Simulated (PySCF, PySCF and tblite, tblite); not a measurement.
**C5H9NO: a path driven as rotation about a bond, and NMR exchange**

Aim: the barrier and rate of rotation about a bond in C5H9NO (`C=CC(=O)N(C)C`), and what it does to NMR lines.

Programs: PySCF 2.14.0 with density-fitted response routines of our own, and tblite 0.8.0. All values are computed, except where a source is named. Atoms count from 0 throughout.

## Step 1: The molecule as given

16 atoms, charge 0, multiplicity 1; geometry from: force field or distance geometry start.

Bonds of the start (Å): C0–C1 1.35, C0–H7 1.08, C0–H8 1.08, C1–C2 1.48, C1–H9 1.08, C2–N4 1.40, C2–O3 1.22, C5–H10 1.09, C5–H11 1.10, C5–H12 1.09, C6–H13 1.09, C6–H14 1.09, C6–H15 1.09, N4–C5 1.46, N4–C6 1.46.

## Step 2: GFN2-xTB relaxation, start minimum

Job settings and geometry (Å):

```
{"job": {"xc": "GFN2-xTB", "basis": "xTB", "kind": "relax"}, "charge": 0, "multiplicity": 1}
C      2.843200    -0.419500    -0.327600
C      1.657100     0.052600     0.114900
C      0.411800    -0.709300    -0.129900
O      0.452400    -1.890300    -0.438400
N     -0.788700    -0.007400     0.006100
C     -2.041600    -0.749900    -0.034200
C     -0.902000     1.426600     0.243800
H      2.901200    -1.330900    -0.899800
H      3.764700     0.107100    -0.120900
H      1.622600     0.947600     0.724600
H     -1.885000    -1.823900    -0.172800
H     -2.564500    -0.594600     0.917700
H     -2.655700    -0.370600    -0.844700
H     -0.923400     1.586400     1.325900
H     -0.070000     1.982400    -0.188100
H     -1.829600     1.802500    -0.188200
```

On the command line:

```
$ OMP_NUM_THREADS=1 python ens_run.py task.json out
```

One launch serves the whole session.

What it wrote:

```text
step      E/eV     max force
  0    -605.53881    1.366
  1    -605.58316    1.108
  2    -605.60329    0.331
  3    -605.61507    0.296
  4    -605.62334    0.221
  5    -605.62808    0.199
  6    -605.63213    0.151
  7    -605.63434    0.112
  8    -605.63545    0.131
  9    -605.63611    0.056
 10    -605.63672    0.065
 11    -605.63733    0.067
 12    -605.63780    0.051
 13    -605.63819    0.048
 14    -605.63850    0.059
 15    -605.63879    0.050
 16    -605.63902    0.034
 17    -605.63920    0.032
 18    -605.63936    0.036
 19    -605.63954    0.045
 20    -605.63977    0.040
 21    -605.64000    0.046
 22    -605.64021    0.040
 23    -605.64039    0.028
 24    -605.64054    0.033
 25    -605.64067    0.024
 26    -605.64077    0.025
 27    -605.64086    0.023
 28    -605.64096    0.022
 29    -605.64106    0.025
 30    -605.64117    0.029
 31    -605.64130    0.039
 32    -605.64147    0.042
 33    -605.64165    0.038
 34    -605.64181    0.030
 35    -605.64194    0.030
 36    -605.64204    0.025
 37    -605.64216    0.035
 38    -605.64228    0.032
 39    -605.64239    0.023
 40    -605.64247    0.028
 41    -605.64256    0.035
 42    -605.64270    0.041
 43    -605.64287    0.041
 44    -605.64304    0.034
 45    -605.64318    0.028
 46    -605.64333    0.038
 47    -605.64353    0.048
 48    -605.64374    0.043
 49    -605.64386    0.023
 50    -605.64391    0.014
 51    -605.64395    0.013
 52    -605.64399    0.017
 53    -605.64403    0.017
 54    -605.64407    0.015
 55    -605.64410    0.014
 56    -605.64414    0.016
 57    -605.64419    0.016
 58    -605.64422    0.015
 59    -605.64424    0.010
 60    -605.64425    0.007
 61    -605.64425    0.008
 62    -605.64426    0.009
 63    -605.64427    0.009
 64    -605.64428    0.008
 65    -605.64430    0.011
 66    -605.64432    0.011
 67    -605.64435    0.012
 68    -605.64438    0.013
 69    -605.64440    0.010
 70    -605.64442    0.010
 71    -605.64443    0.010
 72    -605.64444    0.008
 73    -605.64444    0.008
 74    -605.64445    0.008
 75    -605.64447    0.009
 76    -605.64448    0.011
 77    -605.64448    0.010
 78    -605.64449    0.005
 79    -605.64449    0.005
 80    -605.64450    0.005
 81    -605.64450    0.005
 82    -605.64450    0.004
 83    -605.64450    0.002
```

The energy fell by 0.106 eV, and the atoms moved 0.11 Å (root mean square).

## Step 3: Relaxed scan, rotation

Job settings and geometry (Å):

```
{"job": {"xc": "GFN2-xTB", "basis": "xTB", "coordinate": [["t", [1, 2, 4, 5], 0.25], ["t", [1, 2, 4, 6], 0.25], ["t", [3, 2, 4, 5], 0.25], ["t", [3, 2, 4, 6], 0.25]], "kind": "drive"}, "charge": 0, "multiplicity": 1}
C      2.786600    -0.367921    -0.345733
C      1.641419     0.036283     0.180918
C      0.387462    -0.727721    -0.057632
O      0.401962    -1.920275    -0.313513
N     -0.773808    -0.029469     0.040704
C     -2.029901    -0.734105    -0.065651
C     -0.852756     1.396601     0.249544
H      2.813051    -1.236545    -0.982840
H      3.718306     0.141365    -0.165816
H      1.594703     0.893715     0.835467
H     -1.809018    -1.791630    -0.197698
H     -2.621746    -0.595597     0.842237
H     -2.602328    -0.375732    -0.924642
H     -0.748811     1.656897     1.308440
H     -0.086120     1.918017    -0.322904
H     -1.826613     1.745061    -0.092294
```

What it wrote:

```text
point  coordinate     E/eV
  0    -70.900     -605.60209
  1    -56.500     -605.49417
  2    -41.900     -605.32153
  3    -26.600     -605.14135
  4    -10.800     -605.01122
  5      5.200     -604.99007
  6     21.000     -605.08517
  7     36.500     -605.25749
  8     51.300     -605.43798
  9     65.800     -605.57548
 10     80.000     -605.63453
 11     94.400     -605.61732
```

The highest point is number 5, 14.1 kcal/mol above the first.

## Step 4: Nudged elastic band, leg 1

Changed since step 3:

```diff
@@ -1,2 +1,2 @@
-{"job": {"xc": "GFN2-xTB", "basis": "xTB", "coordinate": [["t", [1, 2, 4, 5], 0.25], ["t", [1, 2, 4, 6], 0.25], ["t", [3, 2, 4, 5], 0.25], ["t", [3, 2, 4, 6], 0.25]], "kind": "drive"}, "charge": 0, "multiplicity": 1}
+{"job": {"xc": "GFN2-xTB", "basis": "xTB", "kind": "neb"}, "charge": 0, "multiplicity": 1}
 C      2.786600    -0.367921    -0.345733
```

What it wrote:

```text
image   E - E0 / eV
  0       0.0000
  1       0.1173
  2       0.4507
  3       0.6621
  4       0.3754
  5       0.0651
  6      -0.0001
```

The highest point is number 3, 15.3 kcal/mol above the first.

## Step 5: Saddle search, leg 1

Job settings and geometry (Å):

```
{"job": {"xc": "GFN2-xTB", "basis": "xTB", "kind": "saddle"}, "charge": 0, "multiplicity": 1}
C      2.802327    -0.741452    -0.284574
C      1.690860    -0.290671     0.285092
C      0.424910    -0.166099    -0.462669
O      0.298331    -0.373727    -1.641419
N     -0.659334     0.248575     0.395424
C     -1.689149    -0.777088     0.465281
C     -1.198599     1.523260    -0.052039
H      2.803551    -1.029319    -1.323610
H      3.728396    -0.840079     0.256307
H      1.646832     0.004730     1.322097
H     -1.224578    -1.726845     0.727114
H     -2.392669    -0.500784     1.250295
H     -2.235382    -0.898187    -0.479666
H     -1.953044     1.846626     0.663518
H     -0.391762     2.255105    -0.069908
H     -1.650691     1.465954    -1.051243
```

What it wrote:

```text
step      E/eV     max force
  0    -604.98239   0.0536
  1    -604.98572   0.1301
  2    -604.98488   0.0430
  3    -604.98630   0.0559
  4    -604.98638   0.0798
  5    -604.98660   0.0371
  6    -604.98667   0.0024
lowest wavenumbers (cm-1): -131.8 65.5 178.6 200.4 228.2 229.4
```

Point group Cs; 1 imaginary mode, 132i cm⁻¹, carried by O3, C1, C6, C5. Steps downhill from it reached both ends.

## Step 6: Saddle search, other pyramid

Job settings and geometry (Å):

```
{"job": {"xc": "GFN2-xTB", "basis": "xTB", "kind": "saddle"}, "charge": 0, "multiplicity": 1}
C      2.803753    -0.708562    -0.310495
C      1.689396    -0.317379     0.295660
C      0.416796    -0.192484    -0.438901
O      0.277594    -0.423648    -1.612660
N     -0.661347     0.244087     0.416409
C     -0.368118     1.562854     0.957965
C     -0.889579    -0.731612     1.472024
H      2.793563    -0.943583    -1.363203
H      3.742612    -0.806157     0.207826
H      1.647451    -0.071203     1.345711
H     -0.223086     2.255744     0.129769
H     -1.223361     1.890412     1.547170
H      0.529377     1.571004     1.590530
H     -1.745404    -0.406267     2.061621
H     -1.120391    -1.693072     1.014459
H     -0.021177    -0.851157     2.133306
```

What it wrote:

```text
step      E/eV     max force
  0    -604.76352   0.5589
  1    -604.83927   0.2219
  2    -604.86160   0.1846
  3    -604.86492   0.3110
  4    -604.86808   0.0851
  5    -604.86968   0.1293
  6    -604.87086   0.0343
  7    -604.87107   0.0255
  8    -604.87110   0.0041
  9    -604.87110   0.0033
lowest wavenumbers (cm-1): -118.9 60.0 182.6 185.6 211.9 242.8
```

Point group Cs; 1 imaginary mode, 119i cm⁻¹, carried by O3, C5, C6, C1. It was not shown to link both ends.

## Step 7: Shieldings, start: revPBE/pcSseg-1

Job settings and geometry (Å):

```
{"job": {"kind": "nmr", "xc": "revPBE", "basis": "pcSseg-1", "pop": false}, "charge": 0, "multiplicity": 1}
C      2.786600    -0.367921    -0.345733
C      1.641419     0.036283     0.180918
C      0.387462    -0.727721    -0.057632
O      0.401962    -1.920275    -0.313513
N     -0.773808    -0.029469     0.040704
C     -2.029901    -0.734105    -0.065651
C     -0.852756     1.396601     0.249544
H      2.813051    -1.236545    -0.982840
H      3.718306     0.141365    -0.165816
H      1.594703     0.893715     0.835467
H     -1.809018    -1.791630    -0.197698
H     -2.621746    -0.595597     0.842237
H     -2.602328    -0.375732    -0.924642
H     -0.748811     1.656897     1.308440
H     -0.086120     1.918017    -0.322904
H     -1.826613     1.745061    -0.092294
```

What it wrote:

```text
coarse grid: 13160 points
cycle   1  E = -325.5212815301  dE =  8.475e-01  |g| = 9.638e-01  |ddm| = 3.536e+00
cycle   2  E = -323.6152485299  dE =  1.906e+00  |g| = 2.866e+00  |ddm| = 5.692e+00
cycle   3  E = -325.6502906710  dE = -2.035e+00  |g| = 4.900e-01  |ddm| = 5.430e+00
cycle   4  E = -325.7034768544  dE = -5.319e-02  |g| = 2.219e-01  |ddm| = 6.463e-01
cycle   5  E = -325.7114740291  dE = -7.997e-03  |g| = 1.221e-01  |ddm| = 2.179e-01
cycle   6  E = -325.7149880528  dE = -3.514e-03  |g| = 2.900e-02  |ddm| = 1.142e-01
cycle   7  E = -325.7151869745  dE = -1.989e-04  |g| = 1.239e-02  |ddm| = 2.940e-02
cycle   8  E = -325.7152213667  dE = -3.439e-05  |g| = 3.347e-03  |ddm| = 1.107e-02
cycle   9  E = -325.7152238140  dE = -2.447e-06  |g| = 8.610e-04  |ddm| = 3.899e-03
final grid: 126592 points
cycle  10  E = -325.7763414134  dE = -2.374e-05  |g| = 2.081e-02  |ddm| = 5.101e-02
cycle  11  E = -325.7757409535  dE =  6.005e-04  |g| = 5.793e-02  |ddm| = 6.234e-02
cycle  12  E = -325.7764157681  dE = -6.748e-04  |g| = 8.923e-03  |ddm| = 5.276e-02
cycle  13  E = -325.7764333839  dE = -1.762e-05  |g| = 1.176e-03  |ddm| = 7.366e-03
cycle  14  E = -325.7764336381  dE = -2.541e-07  |g| = 5.432e-04  |ddm| = 1.427e-03
cycle  15  E = -325.7764337079  dE = -6.983e-08  |g| = 1.676e-04  |ddm| = 5.716e-04
cycle  16  E = -325.7764337145  dE = -6.620e-09  |g| = 5.265e-05  |ddm| = 1.538e-04
cycle  17  E = -325.7764337152  dE = -6.446e-10  |g| = 1.485e-05  |ddm| = 4.859e-05
converged SCF energy = -325.7764337152

GIAO shielding tensors (ppm)
atom      isotropic    diamagn.    paramagn.     s11        s22        s33       span
  0 C       52.150     250.997    -198.847    -60.435     47.974    168.910    229.345
  1 C       49.367     258.224    -208.857    -63.875     58.849    153.128    217.003
  2 C       21.725     247.723    -225.998    -59.134     39.593     84.716    143.850
  3 O      -60.881     402.350    -463.231   -341.931   -164.371    323.658    665.590
  4 N      144.315     332.091    -187.775     45.579    162.255    225.111    179.532
  5 C      146.933     245.477     -98.544    122.908    138.032    179.858     56.951
  6 C      144.683     246.944    -102.261    124.226    130.327    179.495     55.269
  7 H       25.188      31.054      -5.866     21.618     24.869     29.076      7.458
  8 H       25.949      28.546      -2.596     23.068     25.970     28.810      5.741
  9 H       25.121      33.768      -8.647     21.369     23.547     30.447      9.078
 10 H       26.751      30.607      -3.857     21.494     27.635     31.123      9.629
 11 H       29.371      29.480      -0.109     24.860     27.556     35.697     10.836
 12 H       29.500      29.793      -0.293     24.996     27.741     35.763     10.767
 13 H       28.474      30.559      -2.085     24.709     26.155     34.556      9.847
 14 H       28.467      31.515      -3.048     24.438     27.714     33.249      8.811
 15 H       29.027      30.414      -1.387     24.593     28.196     34.291      9.698
```

It took 24 s on 1 thread of Arm Neoverse V2, shared host; peak memory 0.62 GiB.

This run: HOMO -5.41 eV, LUMO -1.70 eV; dipole 3.66 D.

(Continued in part 2 of 2.)
